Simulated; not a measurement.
# LiLu: from a guess to a relaxed structure, part 2 of 2

Where does this trial cell of LiLu go when cell and atoms are let free?

DFT PBE, scalar-relativistic, plane waves, PAW.

## (4) Final relaxation

The end of the coarse run is made exact in the group found at a tolerance of 0.06 Å and reduced to its primitive cell.

input.yaml

```yaml
crystal:
  lattice:
    - [0.0, 2.9428461273, 2.9428461273]
    - [2.9428461273, 0.0, 2.9428461273]
    - [2.9428461273, 2.9428461273, 0.0]
  atoms:
    - { symbol: Li, position: [0.5, 0.5, 0.5] }
    - { symbol: Lu, position: [0.0, 0.0, 0.0] }
basis:
  ecutwfc: 420
kpoints:
  mp_grid: { grid: [16, 16, 16] }
hamiltonian:
  xc: pbe
scf:
  occupations: { method: gaussian, width: 0.1 }
output:
  forces: true
  stress: true
  eigenvalues: true
  write_density: true
  write_potential: true
  elf: true
  volumetric_format: npy
relax:
  adjacent_minimum: "off"
  f_tol: 0.01
  max_steps: 80
  cell: { stress_tol: 0.05 }
```

On the command line:

```bash
$ dft run input.yaml --threads 1 --pin off --max-ram 2048MiB --backend cpu --events-out ev --progress --plain --runs-dir out
```

Standard output, shortened:

```text
Warning: RAYON_NUM_THREADS=1 ignored (pool sized by the plan → 1); use --threads N
[...]
Pseudopotentials: kind: paw
Pseudopotential: Li, paw, valence charge 3, recommended cutoff 420 eV (normal), Li.paw
Pseudopotential: Lu, paw, valence charge 25, recommended cutoff 420 eV (normal), Lu.paw
Functional definition: PBE
[...]
Crystal: 2 atoms, lattice volume = 50.972 Å³
Basis set: ecut = 420 eV, 965 PW (Γ), exchange–correlation on 60×60×60 points (8 copies of the dense FFT grid, shifted against one another)
Bands: 18, of which v1, the nominal top of the filled ones, is band 14 counted from 1 (13 counted from 0)
Symmetry: 48 space group operations
Space group: Fm-3m (ITA 225), of the structure as read, at distance tolerance 3.7e-5 Å
k-points: 145 of 4096
[...]
SCF iter   1: F=—  HF=-14936.039602 eV  |F-HF|=—  |Δ(HF+E_count)|=         —  Δρ=2.60e-3  dr2=2.54e-3  ethr=1.77e-3  ⟨swp⟩=5.1  Hψ=13708  notcnv=0
[...]
--- Stress (GPa, compression-positive) ---
       -0.032423       0.000000       0.000000
        0.000000      -0.032423       0.000000
        0.000000       0.000000      -0.032423
  P = ⅓ Tr σ = -0.0324 GPa (-0.324 kbar)
--- Band table (eV; the first three rows and the last of 145) ---
  k-point 0: bands = ["-48.8660", "-37.9336", "-19.4632", "-19.4632", "-19.4632", "2.4169", "2.4169", "2.4169", "2.4284", "2.4464", "2.4464", "2.4464", "3.1708", "9.7507", "9.7507", "9.7507", "10.7676", "10.7676"]
[...]
--- Relaxed structure (2 steps of the walk, 2 accepted, 1 SCFs on fresh bases) ---
  F+E_penalty+E_count = -14936.03640314 eV   max|allowed force component| = 8.677e-30 eV/Å   (the final SCF, on the basis selected at the relaxed cell)
  cell:  # Å, volume = 51.1758 Å³
    - [0.0, 2.9467609187239288, 2.9467609187239288]
    - [2.9467609187239288, 5.095372032895589e-35, 2.9467609187239288]
    - [2.9467609187239288, 2.9467609187239288, 1.2738430082238973e-34]
  atoms:
    - { symbol: Li, position: [0.5, 0.5, 0.5] }
    - { symbol: Lu, position: [-5.325884308244048e-38, 4.2607074465952386e-38, 1.2782122339785712e-37] }
```

It took 23 s on 1 thread of Intel Xeon Platinum 8488C (Sapphire Rapids), shared host; peak memory 0.48 GiB.

Relaxation path:

```csv
step,E - E(step 1) (eV/cell),largest force component (eV/Å),pressure (GPa),volume (Å³)
1,0.0000,0.0000,0.09,50.97
2,0.0000,0.0000,-0.03,51.18
3,0.0000,0.0000,-0.03,51.18
```

Step 1 is the start. Step 3 repeats the geometry before it on a plane-wave basis chosen anew for that cell, so its energy need not be comparable with the rows above.

Lengths and angles in the start's conventional setting:

|  | before | after | change |
| --- | --- | --- | --- |
| a (Å) | 5.886 | 5.894 | +0.1 % |
| b (Å) | 5.886 | 5.894 | +0.1 % |
| c (Å) | 5.886 | 5.894 | +0.1 % |
| volume (Å³/atom) | 25.49 | 25.59 | +0.4 % |
| shortest distance (Å) | 2.943 | 2.947 | +0.1 % |
| space group (0.01 Å) | Fm-3m | Fm-3m | same |

Forces and stress were held to the start's 48 operations: a distortion of lower symmetry was not tested.

Axes a, b and c in the maps are those of this run's conventional cell (a, b, c = 5.894, 5.894, 5.894 Å).

Density in a lattice plane of the grid's cell (edges 5.89 and 5.89 Å, at 0.000 of the third edge), which holds Li and Lu.

Values in e/Å³, 12 rows by 12 columns:
```
13.11  4.26  0.33  0.10  0.08  0.22  1.49  0.22  0.08  0.10  0.33  4.26
 0.60  0.33  0.12  0.09  0.08  0.08  0.08  0.08  0.08  0.09  0.12  0.33
 0.11  0.10  0.09  0.08  0.09  0.10  0.11  0.10  0.09  0.08  0.09  0.10
 0.08  0.08  0.08  0.09  0.12  0.33  0.60  0.33  0.12  0.09  0.08  0.08
 1.49  0.22  0.08  0.10  0.33  4.26 13.11  4.26  0.33  0.10  0.08  0.22
 9.40  1.49  0.08  0.11  0.60 13.11 47.50 13.11  0.60  0.11  0.08  1.49
 1.49  0.22  0.08  0.10  0.33  4.26 13.11  4.26  0.33  0.10  0.08  0.22
 0.08  0.08  0.08  0.09  0.12  0.33  0.60  0.33  0.12  0.09  0.08  0.08
 0.11  0.10  0.09  0.08  0.09  0.10  0.11  0.10  0.09  0.08  0.09  0.10
 0.60  0.33  0.12  0.09  0.08  0.08  0.08  0.08  0.08  0.09  0.12  0.33
13.11  4.26  0.33  0.10  0.08  0.22  1.49  0.22  0.08  0.10  0.33  4.26
47.50 13.11  0.60  0.11  0.08  1.49  9.40  1.49  0.08  0.11  0.60 13.11
```
Columns run along the first of these edges and rows up along the second, over one cell in 12 and 12 even steps from the bottom left corner. Atoms in the plane (fractional): Li at (0.00, 0.50), Li at (0.50, 0.00), Lu at (0.00, 0.00), Lu at (0.50, 0.50).

ELF in the same plane.

Ten even steps from ' ' (0.01) to '@' (0.96):
```
%%%%%%**::  ..::..  ::##@@##::  ..::..  ::**%%%%
%%%%##==..  ::----..    ..      ----::  ..==##%%
++==--..  ..--==++--..      ..--++++--..  ..--==
..      ..--==++++==--::::::--==++++==--..      
......::--==++==--::..........::--==++==--::....
::::--==++++==--..      ..      ..--==++++==--::
    ..--++==--..  ..--==++==--..  ..--++++--..  
..    ..----::  ..==##%%%%%%##==..  ::----      
@@##::  ..::..  ::**%%%%%%%%%%**::  ..::..  ::##
@@@@++    ::..  --##%%%%%%%%%%##--  ..::    ++@@
@@##::  ..::..  ::**%%%%%%%%%%**::  ..::..  ::##
..      ----::  ..==##%%%%%%##==..  ::----..    
    ..--++++--..  ..--==++==--..  ..--==++--..  
::::--==++++==--..      ..      ..--==++++==--::
......::--==++==--::..........::--==++==--::....
..      ..--==++++==--::::::--==++++==--..      
++==--..  ..--++++--..      ..--++==--..  ..--==
%%%%##==..  ::----      ..    ..----::  ..==##%%
%%%%%%**::  ..::..  ::##@@##::  ..::..  ::**%%%%
%%%%%%##--  ..::    ++@@@@@@++    ::..  --##%%%%
```
Columns run along the first of these edges and rows up along the second, over one cell in 24 and 20 even steps from the bottom left corner. Atoms in the plane (fractional): Li at (0.00, 0.50), Li at (0.50, 0.00), Lu at (0.00, 0.00), Lu at (0.50, 0.50).

Both are smooth fields of the valence electrons: close to the nuclei they are not physical.

The highest ELF values outside the cores: 0.64 between the atoms, 2.4 Å from Li.

## (5) Changing settings: mp_grid.grid [11, 11, 11], chi_scale 0.1

input.yaml

```yaml
crystal:
  lattice:
    - [0.0, 2.9467609187, 2.9467609187]
    - [2.9467609187, 0.0, 2.9467609187]
    - [2.9467609187, 2.9467609187, 0.0]
  atoms:
    - { symbol: Li, position: [0.5, 0.5, 0.5] }
    - { symbol: Lu, position: [0.0, 0.0, 0.0] }
basis:
  ecutwfc: 420
kpoints:
  mp_grid: { grid: [11, 11, 11] }
hamiltonian:
  xc: pbe
scf:
  occupations: { method: gaussian, width: 0.1 }
  initial_density: { chi_scale: 0.1 }
output:
  forces: true
  eigenvalues: true
  stress: true
```

On the command line:

```bash
$ dft run input.yaml --threads 1 --pin off --max-ram 2048MiB --backend cpu --events-out ev --progress --plain --runs-dir out
```

Standard output, shortened:

```text
Warning: RAYON_NUM_THREADS=1 ignored (pool sized by the plan → 1); use --threads N
[...]
[... 4 set-up lines as earlier in the session ...]
[...]
Crystal: 2 atoms, lattice volume = 51.176 Å³
Basis set: ecut = 420 eV, 965 PW (Γ), exchange–correlation on 60×60×60 points (8 copies of the dense FFT grid, shifted against one another)
Bands: 18, of which v1, the nominal top of the filled ones, is band 14 counted from 1 (13 counted from 0)
[... 2 set-up lines as earlier in the session ...]
k-points: 56 of 1331
[...]
SCF iter   1: F=—  HF=-14936.267691 eV  |F-HF|=—  |Δ(HF+E_count)|=         —  Δρ=2.17e-2  dr2=5.59e-1  ethr=3.10e-3  ⟨swp⟩=5.2  Hψ=5290  notcnv=0
[...]
SCF iter   9: F=-14936.037090 eV  HF=-14936.037090 eV  |F-HF|=5.71e-10  |Δ(HF+E_count)|=   1.87e-7  Δρ=2.44e-6  dr2=2.45e-9  ethr=3.57e-10  ⟨swp⟩=9.8  Hψ=6941  notcnv=0
[...]
SCF converged after 9 iterations
Free energy (F): -14936.037090 eV
[...]
E sigma→0 (E₀):  -14936.030973 eV
Entropy (-TS):   -0.012234 eV (-6.117 meV/atom)
Fermi energy:    8.141030 eV
[...]
--- Forces (eV/Å), atoms counted from 1 ---
  atom   1  Li     0.00000000    -0.00000000    -0.00000000
  atom   2  Lu     0.00000000    -0.00000000     0.00000000
[...]
--- Stress (GPa, compression-positive) ---
       -0.040568       0.000000      -0.000000
       -0.000000      -0.040568       0.000000
       -0.000000       0.000000      -0.040568
  P = ⅓ Tr σ = -0.0406 GPa (-0.406 kbar)
--- Band table (eV; the first three rows and the last of 56) ---
  k-point 0: bands = ["-48.8660", "-37.9361", "-19.4632", "-19.4632", "-19.4632", "2.4168", "2.4168", "2.4168", "2.4284", "2.4464", "2.4464", "2.4464", "3.1709", "9.7507", "9.7507", "9.7507", "10.7677", "10.7677"]
[...]
```

It took 3.6 s on 1 thread of Intel Xeon Platinum 8488C (Sapphire Rapids), shared host; peak memory 0.38 GiB.

```
    run     ending  energy change  pressure (GPa)  gap (eV)  force (eV/Å)  cycles   time
 step 4  converged              0             0.0      0.00          0.00       -   23 s
variant  converged  -0.3 meV/atom             0.0      0.00          0.00       9  3.6 s
```

Changing the k-point mesh and start leaves the energy as it was (-0.3 meV/atom).

## (6) Summary of results

This closing draws on all 2 parts. Changes of volume or cell count from the first structure of part 1.

```
                              quantity                                                                      value
symmetry at the end (tolerance 0.05 Å)                                                space group Fm-3m (No. 225)
                     conventional cell  a = 5.894 Å, b = 5.894 Å, c = 5.894 Å, α = 90.00°, β = 90.00°, γ = 90.00°
                                volume                                                              25.59 Å³/atom
              energy over the elements                                                              +0.54 eV/atom
                       gap on the mesh                                                               none (metal)
```

What this shows: The space group Fm-3m (No. 225) is kept, and the volume per atom grows by 47.3 % from the first guess. The formation energy is positive, so the separate elements lie lower. No finished test with a distortion of lower symmetry is shown, so the end may be a saddle point. The runs treat Lu without spin-orbit coupling.
